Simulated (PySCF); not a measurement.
# TMS (C₄H₁₂Si): NMR shifts in solvents

Aim: compute the NMR shifts of TMS (C₄H₁₂Si) (`C[Si](C)(C)C`), and see what a dielectric continuum does where one was used.

The runs use PySCF 2.14.0, with density-fitted response routines of our own; the level of theory stands in each step. All values are computed, except where a source is named. Atoms are numbered from 0 throughout.

### 1 The molecule as given

17 atoms, charge 0, multiplicity 1; geometry from: GFN2-xTB.

Bonds of the start (Å): C0–Si1 1.91, Si1–C2 1.91, Si1–C3 1.91, Si1–C4 1.91, C0–H5 1.09, C0–H6 1.09, C0–H7 1.09, C2–H8 1.09, C2–H9 1.09, C2–H10 1.09, C3–H11 1.09, C3–H12 1.09, C3–H13 1.09, C4–H14 1.09, C4–H15 1.09, C4–H16 1.09.

### 2 NMR shieldings: BLYP/pcSseg-1 in methanol

The job: settings as JSON, then the geometry in Å.

```
{"job": {"kind": "nmr", "xc": "BLYP", "basis": "pcSseg-1", "solvent": "methanol", "pop": false}, "charge": 0, "multiplicity": 1}
C     -0.406572    -1.213421    -1.419378
Si    -0.001168    -0.000673    -0.001754
C      0.008130     1.785545    -0.675355
C     -1.319794    -0.154927     1.370252
C      1.716091    -0.415535     0.721562
H     -1.379676    -1.003559    -1.853159
H     -0.418731    -2.241638    -1.070248
H      0.327027    -1.147965    -2.217335
H      0.242457     2.501867     0.106393
H     -0.958122     2.057909    -1.089187
H      0.746490     1.907664    -1.462097
H     -2.312057     0.075313     0.994143
H     -1.350945    -1.160472     1.779082
H     -1.116988     0.525824     2.191677
H      1.746276    -1.426357     1.117085
H      2.493128    -0.336762    -0.032799
H      1.977455     0.259220     1.531210
```

With the program's defaults for keys left out, this is: GIAO BLYP/pcSseg-1 NMR shielding, non-relativistic, IEF-PCM methanol.

Command:

```
$ OMP_NUM_THREADS=1 python probes_run.py task.json out
```

The driver reads the jobs from task.json and runs them one after another.

Log:

```text
coarse grid: 13408 points
cycle   1  E = -448.7908907675  dE = -7.513e-03  |g| = 8.890e-01  |ddm| = 3.534e+00
cycle   2  E = -448.5263737634  dE =  2.645e-01  |g| = 1.294e+00  |ddm| = 1.905e+00
cycle   3  E = -448.9945583973  dE = -4.682e-01  |g| = 3.203e-02  |ddm| = 1.264e+00
cycle   4  E = -448.9947915811  dE = -2.332e-04  |g| = 1.859e-02  |ddm| = 6.649e-02
cycle   5  E = -448.9948963555  dE = -1.048e-04  |g| = 1.121e-03  |ddm| = 2.518e-02
cycle   6  E = -448.9948964456  dE = -9.013e-08  |g| = 2.588e-04  |ddm| = 8.216e-04
final grid: 121224 points
cycle   7  E = -449.0398214061  dE = -2.839e-05  |g| = 1.089e-02  |ddm| = 2.427e-02
cycle   8  E = -449.0397821241  dE =  3.928e-05  |g| = 1.637e-02  |ddm| = 2.285e-02
cycle   9  E = -449.0398516796  dE = -6.956e-05  |g| = 6.039e-04  |ddm| = 1.382e-02
cycle  10  E = -449.0398517372  dE = -5.755e-08  |g| = 1.190e-04  |ddm| = 6.845e-04
cycle  11  E = -449.0398517411  dE = -3.952e-09  |g| = 2.991e-05  |ddm| = 1.924e-04
cycle  12  E = -449.0398517414  dE = -2.090e-10  |g| = 1.386e-05  |ddm| = 3.760e-05
converged SCF energy = -449.0398517414

GIAO shielding tensors (ppm)
atom      isotropic    diamagn.    paramagn.     s11        s22        s33       span
  0 C      178.956     252.290     -73.333    175.183    175.275    186.411     11.228
  1 Si     318.672     881.395    -562.723    318.351    318.652    319.012      0.661
  2 C      178.924     252.303     -73.380    175.122    175.238    186.412     11.290
  3 C      178.928     252.288     -73.359    175.154    175.201    186.430     11.276
  4 C      178.927     252.295     -73.368    175.113    175.240    186.427     11.314
  5 H       31.780      31.669       0.110     27.872     29.393     38.074     10.202
  6 H       31.778      31.667       0.111     27.868     29.386     38.079     10.211
  7 H       31.780      31.674       0.106     27.875     29.396     38.070     10.195
  8 H       31.785      31.691       0.094     27.880     29.401     38.073     10.193
  9 H       31.782      31.681       0.101     27.881     29.392     38.074     10.193
 10 H       31.785      31.687       0.099     27.882     29.398     38.076     10.194
 11 H       31.784      31.679       0.105     27.878     29.391     38.084     10.206
 12 H       31.782      31.678       0.104     27.877     29.389     38.079     10.202
 13 H       31.782      31.688       0.094     27.882     29.402     38.062     10.180
 14 H       31.783      31.685       0.099     27.883     29.390     38.077     10.194
 15 H       31.784      31.684       0.101     27.879     29.394     38.080     10.201
 16 H       31.786      31.693       0.092     27.883     29.403     38.071     10.187
```

Wall time 10 s (1 thread, shared host).

The references, computed at this level on geometries of the same kind, shield at (ppm): 1H TMS 31.78, 13C TMS 178.9, 29Si TMS 318.7. Their shielding less the atom's gives the shift. The references are single molecules in the same continuum. This molecule is itself the reference for 13C, 1H, 29Si, where its shift is zero by definition. Atoms listed in one row are averaged.

| atoms | environment | σ (ppm) | δ (ppm) |
| --- | --- | --- | --- |
| C0, C2, C3, C4 | methyl carbon bonded to Si | 178.9 | 0.0 |
| H5, H6, H7, H8, H9 and 7 more | hydrogen on a methyl carbon bonded to Si | 31.78 | 0.00 |
| Si1 | silicon bonded to 4 C | 318.7 | 0.0 |

### 3 Nuclear shieldings: BP86/pcSseg-1 in methanol

Same as in step 2 but for these lines:

```diff
@@ -1,2 +1,2 @@
-{"job": {"kind": "nmr", "xc": "BLYP", "basis": "pcSseg-1", "solvent": "methanol", "pop": false}, "charge": 0, "multiplicity": 1}
+{"job": {"kind": "nmr", "xc": "BP86", "basis": "pcSseg-1", "solvent": "methanol", "pop": false}, "charge": 0, "multiplicity": 1}
 C     -0.406572    -1.213421    -1.419378
```

Method: GIAO BP86/pcSseg-1 NMR shielding, non-relativistic, IEF-PCM methanol.

Log:

```text
coarse grid: 13408 points
cycle   1  E = -448.9645631174  dE = -2.618e-02  |g| = 8.226e-01  |ddm| = 3.519e+00
cycle   2  E = -448.7663873398  dE =  1.982e-01  |g| = 1.167e+00  |ddm| = 1.651e+00
cycle   3  E = -449.1406731037  dE = -3.743e-01  |g| = 2.272e-02  |ddm| = 1.054e+00
cycle   4  E = -449.1407888809  dE = -1.158e-04  |g| = 1.260e-02  |ddm| = 4.294e-02
cycle   5  E = -449.1408370687  dE = -4.819e-05  |g| = 8.884e-04  |ddm| = 1.710e-02
cycle   6  E = -449.1408371470  dE = -7.830e-08  |g| = 2.522e-04  |ddm| = 5.463e-04
final grid: 121224 points
cycle   7  E = -449.1805935125  dE = -3.754e-05  |g| = 6.380e-03  |ddm| = 2.367e-02
cycle   8  E = -449.1805810549  dE =  1.246e-05  |g| = 9.171e-03  |ddm| = 1.232e-02
cycle   9  E = -449.1806033524  dE = -2.230e-05  |g| = 4.264e-04  |ddm| = 7.367e-03
cycle  10  E = -449.1806033705  dE = -1.809e-08  |g| = 8.521e-05  |ddm| = 3.389e-04
cycle  11  E = -449.1806033722  dE = -1.749e-09  |g| = 2.797e-05  |ddm| = 1.345e-04
cycle  12  E = -449.1806033724  dE = -1.951e-10  |g| = 9.979e-06  |ddm| = 3.122e-05
converged SCF energy = -449.1806033724

GIAO shielding tensors (ppm)
atom      isotropic    diamagn.    paramagn.     s11        s22        s33       span
  0 C      183.257     254.330     -71.073    179.727    179.811    190.234     10.508
  1 Si     329.560     881.900    -552.340    329.237    329.541    329.902      0.664
  2 C      183.224     254.341     -71.117    179.665    179.777    190.229     10.564
  3 C      183.229     254.327     -71.099    179.695    179.743    190.249     10.554
  4 C      183.229     254.335     -71.107    179.658    179.780    190.247     10.589
  5 H       31.680      31.678       0.002     27.572     29.201     38.268     10.696
  6 H       31.678      31.675       0.003     27.567     29.194     38.273     10.706
  7 H       31.680      31.682      -0.002     27.574     29.204     38.263     10.689
  8 H       31.685      31.699      -0.014     27.579     29.209     38.267     10.687
  9 H       31.683      31.689      -0.006     27.580     29.200     38.268     10.688
 10 H       31.686      31.695      -0.009     27.581     29.206     38.270     10.688
 11 H       31.685      31.687      -0.003     27.577     29.199     38.278     10.701
 12 H       31.682      31.685      -0.003     27.576     29.197     38.273     10.696
 13 H       31.683      31.696      -0.013     27.582     29.211     38.256     10.674
 14 H       31.684      31.692      -0.009     27.582     29.199     38.271     10.689
 15 H       31.685      31.692      -0.007     27.578     29.202     38.274     10.696
 16 H       31.686      31.702      -0.015     27.583     29.211     38.264     10.681
```

Run time: 10 s. Hardware: 1 thread, shared host.

Key values: δ C0 0.0, Si1 0.0, H5 0.00 ppm (means over like atoms).

### 4 Shielding tensors: OPBE/pcSseg-1 in methanol

Same as in step 3 but for these lines:

```diff
@@ -1,2 +1,2 @@
-{"job": {"kind": "nmr", "xc": "BP86", "basis": "pcSseg-1", "solvent": "methanol", "pop": false}, "charge": 0, "multiplicity": 1}
+{"job": {"kind": "nmr", "xc": "OPBE", "basis": "pcSseg-1", "solvent": "methanol", "pop": false}, "charge": 0, "multiplicity": 1}
 C     -0.406572    -1.213421    -1.419378
```

With the program's defaults for keys left out, this is: GIAO OPBE/pcSseg-1 NMR shielding, non-relativistic, IEF-PCM methanol.

Log:

```text
coarse grid: 13408 points
cycle   1  E = -448.8886454836  dE = -8.093e-02  |g| = 7.321e-01  |ddm| = 3.500e+00
cycle   2  E = -448.7521057054  dE =  1.365e-01  |g| = 1.008e+00  |ddm| = 1.597e+00
cycle   3  E = -449.0348841321  dE = -2.828e-01  |g| = 1.707e-02  |ddm| = 9.773e-01
cycle   4  E = -449.0349316047  dE = -4.747e-05  |g| = 1.073e-02  |ddm| = 3.018e-02
cycle   5  E = -449.0349662524  dE = -3.465e-05  |g| = 1.851e-03  |ddm| = 1.549e-02
cycle   6  E = -449.0349669068  dE = -6.544e-07  |g| = 3.046e-04  |ddm| = 2.366e-03
final grid: 121224 points
cycle   7  E = -449.0490696485  dE = -1.312e-04  |g| = 1.181e-02  |ddm| = 4.485e-02
cycle   8  E = -449.0490445140  dE =  2.513e-05  |g| = 1.458e-02  |ddm| = 2.245e-02
cycle   9  E = -449.0490997994  dE = -5.529e-05  |g| = 1.392e-03  |ddm| = 1.298e-02
cycle  10  E = -449.0491000801  dE = -2.807e-07  |g| = 9.046e-05  |ddm| = 8.916e-04
cycle  11  E = -449.0491000807  dE = -6.230e-10  |g| = 6.062e-05  |ddm| = 1.456e-04
cycle  12  E = -449.0491000818  dE = -1.026e-09  |g| = 8.311e-06  |ddm| = 6.500e-05
cycle  13  E = -449.0491000818  dE = -1.523e-11  |g| = 3.269e-06  |ddm| = 1.267e-05
converged SCF energy = -449.0491000818

GIAO shielding tensors (ppm)
atom      isotropic    diamagn.    paramagn.     s11        s22        s33       span
  0 C      188.418     255.072     -66.654    185.277    185.354    194.622      9.345
  1 Si     356.278     881.766    -525.487    355.962    356.260    356.613      0.651
  2 C      188.386     255.082     -66.696    185.222    185.319    194.618      9.397
  3 C      188.390     255.069     -66.679    185.250    185.285    194.636      9.386
  4 C      188.391     255.076     -66.685    185.215    185.324    194.635      9.419
  5 H       31.642      31.695      -0.053     27.417     29.069     38.440     11.023
  6 H       31.640      31.692      -0.052     27.413     29.063     38.445     11.031
  7 H       31.642      31.698      -0.056     27.419     29.072     38.435     11.016
  8 H       31.647      31.715      -0.068     27.424     29.077     38.439     11.015
  9 H       31.644      31.706      -0.061     27.426     29.068     38.440     11.014
 10 H       31.648      31.711      -0.063     27.427     29.074     38.442     11.015
 11 H       31.646      31.704      -0.058     27.423     29.067     38.450     11.027
 12 H       31.644      31.703      -0.059     27.422     29.065     38.445     11.023
 13 H       31.644      31.711      -0.068     27.426     29.078     38.427     11.002
 14 H       31.646      31.709      -0.064     27.428     29.067     38.443     11.015
 15 H       31.646      31.709      -0.062     27.423     29.070     38.446     11.022
 16 H       31.648      31.717      -0.070     27.427     29.079     38.436     11.009
```

Wall time 10 s (1 thread, shared host).

In short: δ C0 0.0, Si1 0.0, H5 0.00 ppm (means over like atoms).

### 5 NMR shieldings: KT2/pcSseg-1 in methanol

Same as in step 4 but for these lines:

```diff
@@ -1,2 +1,2 @@
-{"job": {"kind": "nmr", "xc": "OPBE", "basis": "pcSseg-1", "solvent": "methanol", "pop": false}, "charge": 0, "multiplicity": 1}
+{"job": {"kind": "nmr", "xc": "KT2", "basis": "pcSseg-1", "solvent": "methanol", "pop": false}, "charge": 0, "multiplicity": 1}
 C     -0.406572    -1.213421    -1.419378
```

Method: GIAO KT2/pcSseg-1 NMR shielding, non-relativistic, IEF-PCM methanol.

Log:

```text
coarse grid: 13408 points
cycle   1  E = -454.2824691641  dE = -2.192e-02  |g| = 7.240e-01  |ddm| = 3.504e+00
cycle   2  E = -454.1488411453  dE =  1.336e-01  |g| = 9.895e-01  |ddm| = 1.534e+00
cycle   3  E = -454.4277670656  dE = -2.789e-01  |g| = 2.411e-02  |ddm| = 9.407e-01
cycle   4  E = -454.4278409430  dE = -7.388e-05  |g| = 6.475e-03  |ddm| = 2.794e-02
cycle   5  E = -454.4278508119  dE = -9.869e-06  |g| = 3.404e-03  |ddm| = 1.272e-02
cycle   6  E = -454.4278538389  dE = -3.027e-06  |g| = 2.066e-04  |ddm| = 4.534e-03
final grid: 121224 points
cycle   7  E = -454.4495826787  dE = -1.185e-04  |g| = 1.795e-02  |ddm| = 3.180e-02
cycle   8  E = -454.4495270363  dE =  5.564e-05  |g| = 2.206e-02  |ddm| = 2.946e-02
cycle   9  E = -454.4496454151  dE = -1.184e-04  |g| = 1.906e-03  |ddm| = 1.836e-02
cycle  10  E = -454.4496461989  dE = -7.838e-07  |g| = 2.529e-04  |ddm| = 1.627e-03
cycle  11  E = -454.4496462180  dE = -1.906e-08  |g| = 4.448e-05  |ddm| = 4.093e-04
cycle  12  E = -454.4496462186  dE = -6.116e-10  |g| = 5.879e-06  |ddm| = 5.673e-05
converged SCF energy = -454.4496462186

GIAO shielding tensors (ppm)
atom      isotropic    diamagn.    paramagn.     s11        s22        s33       span
  0 C      186.475     254.686     -68.212    182.944    183.028    193.451     10.507
  1 Si     357.196     884.059    -526.863    356.889    357.179    357.519      0.630
  2 C      186.442     254.697     -68.255    182.884    182.995    193.447     10.563
  3 C      186.446     254.683     -68.237    182.911    182.962    193.465     10.554
  4 C      186.447     254.693     -68.246    182.877    182.998    193.465     10.589
  5 H       31.594      31.677      -0.083     27.406     29.045     38.330     10.923
  6 H       31.592      31.673      -0.081     27.401     29.038     38.335     10.934
  7 H       31.594      31.681      -0.087     27.409     29.048     38.325     10.916
  8 H       31.599      31.697      -0.098     27.414     29.053     38.329     10.915
  9 H       31.596      31.688      -0.091     27.415     29.044     38.330     10.915
 10 H       31.600      31.693      -0.094     27.416     29.050     38.332     10.916
 11 H       31.598      31.686      -0.088     27.412     29.043     38.340     10.928
 12 H       31.595      31.684      -0.088     27.411     29.041     38.335     10.924
 13 H       31.596      31.695      -0.098     27.417     29.055     38.318     10.901
 14 H       31.597      31.691      -0.094     27.417     29.043     38.333     10.916
 15 H       31.598      31.691      -0.093     27.412     29.046     38.336     10.924
 16 H       31.600      31.700      -0.100     27.418     29.056     38.326     10.909
```

Wall time 10 s (1 thread, shared host).

This run: δ C0 0.0, Si1 0.0, H5 0.00 ppm (means over like atoms).

### 6 Nuclear shieldings: KT3/pcSseg-1 in methanol

Same as in step 5 but for these lines:

```diff
@@ -1,2 +1,2 @@
-{"job": {"kind": "nmr", "xc": "KT2", "basis": "pcSseg-1", "solvent": "methanol", "pop": false}, "charge": 0, "multiplicity": 1}
+{"job": {"kind": "nmr", "xc": "KT3", "basis": "pcSseg-1", "solvent": "methanol", "pop": false}, "charge": 0, "multiplicity": 1}
 C     -0.406572    -1.213421    -1.419378
```

With the program's defaults for keys left out, this is: GIAO KT3/pcSseg-1 NMR shielding, non-relativistic, IEF-PCM methanol.

Log:

```text
coarse grid: 13408 points
cycle   1  E = -453.8905709636  dE = -4.605e-02  |g| = 7.447e-01  |ddm| = 3.513e+00
cycle   2  E = -453.7486906047  dE =  1.419e-01  |g| = 1.014e+00  |ddm| = 1.662e+00
cycle   3  E = -454.0446121232  dE = -2.959e-01  |g| = 2.540e-02  |ddm| = 1.028e+00
cycle   4  E = -454.0447060817  dE = -9.396e-05  |g| = 9.283e-03  |ddm| = 3.535e-02
cycle   5  E = -454.0447305557  dE = -2.447e-05  |g| = 3.540e-03  |ddm| = 1.661e-02
cycle   6  E = -454.0447335073  dE = -2.952e-06  |g| = 1.709e-04  |ddm| = 4.609e-03
final grid: 121224 points
cycle   7  E = -454.0608920760  dE = -1.452e-04  |g| = 1.114e-02  |ddm| = 3.261e-02
cycle   8  E = -454.0608910353  dE =  1.041e-06  |g| = 8.285e-03  |ddm| = 1.323e-02
cycle   9  E = -454.0609022667  dE = -1.123e-05  |g| = 2.024e-03  |ddm| = 8.618e-03
cycle  10  E = -454.0609033781  dE = -1.111e-06  |g| = 2.178e-04  |ddm| = 1.824e-03
cycle  11  E = -454.0609033912  dE = -1.316e-08  |g| = 5.639e-05  |ddm| = 3.487e-04
cycle  12  E = -454.0609033922  dE = -9.536e-10  |g| = 9.059e-06  |ddm| = 6.923e-05
converged SCF energy = -454.0609033922

GIAO shielding tensors (ppm)
atom      isotropic    diamagn.    paramagn.     s11        s22        s33       span
  0 C      185.553     253.852     -68.298    182.266    182.348    192.047      9.780
  1 Si     361.431     883.169    -521.738    361.130    361.413    361.749      0.618
  2 C      185.525     253.864     -68.339    182.212    182.316    192.046      9.834
  3 C      185.529     253.849     -68.321    182.241    182.281    192.063      9.823
  4 C      185.529     253.857     -68.328    182.205    182.319    192.062      9.857
  5 H       31.736      31.815      -0.079     27.664     29.235     38.310     10.646
  6 H       31.734      31.812      -0.078     27.659     29.228     38.315     10.655
  7 H       31.736      31.819      -0.083     27.666     29.237     38.305     10.639
  8 H       31.741      31.836      -0.095     27.671     29.242     38.309     10.638
  9 H       31.739      31.826      -0.088     27.672     29.233     38.310     10.638
 10 H       31.742      31.832      -0.090     27.674     29.240     38.312     10.639
 11 H       31.741      31.825      -0.084     27.670     29.233     38.320     10.650
 12 H       31.738      31.823      -0.085     27.668     29.231     38.315     10.646
 13 H       31.738      31.833      -0.094     27.673     29.244     38.298     10.625
 14 H       31.740      31.830      -0.090     27.674     29.232     38.313     10.639
 15 H       31.741      31.829      -0.089     27.670     29.236     38.316     10.646
 16 H       31.742      31.839      -0.097     27.674     29.245     38.307     10.632
```

It took 10 s on 1 thread, shared host.

Key values: δ C0 0.0, Si1 0.0, H5 0.00 ppm (means over like atoms).

### 7 NMR shieldings: B97-D/pcSseg-1 in methanol

Same as in step 6 but for these lines:

```diff
@@ -1,2 +1,2 @@
-{"job": {"kind": "nmr", "xc": "KT3", "basis": "pcSseg-1", "solvent": "methanol", "pop": false}, "charge": 0, "multiplicity": 1}
+{"job": {"kind": "nmr", "xc": "B97-D", "basis": "pcSseg-1", "solvent": "methanol", "pop": false}, "charge": 0, "multiplicity": 1}
 C     -0.406572    -1.213421    -1.419378
```

With the program's defaults for keys left out, this is: GIAO B97-D/pcSseg-1 NMR shielding, non-relativistic, IEF-PCM methanol.

Log:

```text
coarse grid: 13408 points
cycle   1  E = -448.8398948060  dE = -5.248e-02  |g| = 7.764e-01  |ddm| = 3.524e+00
cycle   2  E = -448.6774171922  dE =  1.625e-01  |g| = 1.078e+00  |ddm| = 1.627e+00
cycle   3  E = -449.0015202242  dE = -3.241e-01  |g| = 2.375e-02  |ddm| = 1.023e+00
cycle   4  E = -449.0016284453  dE = -1.082e-04  |g| = 1.488e-02  |ddm| = 4.985e-02
cycle   5  E = -449.0016975371  dE = -6.909e-05  |g| = 1.855e-03  |ddm| = 2.097e-02
cycle   6  E = -449.0016977634  dE = -2.264e-07  |g| = 1.421e-04  |ddm| = 9.632e-04
final grid: 121224 points
cycle   7  E = -449.0239459684  dE = -6.452e-05  |g| = 9.689e-03  |ddm| = 2.868e-02
cycle   8  E = -449.0239273790  dE =  1.859e-05  |g| = 1.229e-02  |ddm| = 1.603e-02
cycle   9  E = -449.0239644137  dE = -3.703e-05  |g| = 1.022e-03  |ddm| = 1.017e-02
cycle  10  E = -449.0239646269  dE = -2.132e-07  |g| = 9.642e-05  |ddm| = 7.758e-04
cycle  11  E = -449.0239646285  dE = -1.586e-09  |g| = 4.411e-05  |ddm| = 1.701e-04
cycle  12  E = -449.0239646290  dE = -5.675e-10  |g| = 9.276e-06  |ddm| = 5.343e-05
converged SCF energy = -449.0239646290

GIAO shielding tensors (ppm)
atom      isotropic    diamagn.    paramagn.     s11        s22        s33       span
  0 C      182.658     253.606     -70.947    179.379    179.461    189.135      9.757
  1 Si     342.901     881.964    -539.063    342.596    342.880    343.228      0.632
  2 C      182.627     253.618     -70.991    179.320    179.428    189.133      9.813
  3 C      182.631     253.604     -70.972    179.348    179.394    189.151      9.803
  4 C      182.631     253.611     -70.980    179.312    179.431    189.150      9.837
  5 H       31.827      31.810       0.017     27.832     29.392     38.256     10.424
  6 H       31.825      31.807       0.018     27.828     29.385     38.261     10.433
  7 H       31.827      31.814       0.013     27.835     29.395     38.252     10.417
  8 H       31.832      31.831       0.000     27.840     29.400     38.256     10.416
  9 H       31.829      31.821       0.008     27.841     29.391     38.257     10.416
 10 H       31.832      31.827       0.005     27.842     29.397     38.258     10.416
 11 H       31.832      31.820       0.012     27.838     29.390     38.266     10.428
 12 H       31.829      31.818       0.011     27.837     29.388     38.261     10.425
 13 H       31.829      31.828       0.001     27.842     29.401     38.244     10.403
 14 H       31.831      31.825       0.006     27.843     29.390     38.259     10.417
 15 H       31.831      31.824       0.007     27.838     29.393     38.262     10.424
 16 H       31.833      31.834      -0.001     27.843     29.402     38.253     10.410
```

Wall time 10 s (1 thread, shared host).

Key values: δ C0 0.0, Si1 0.0, H5 0.00 ppm (means over like atoms).

(Part 1 of 2 ends here.)
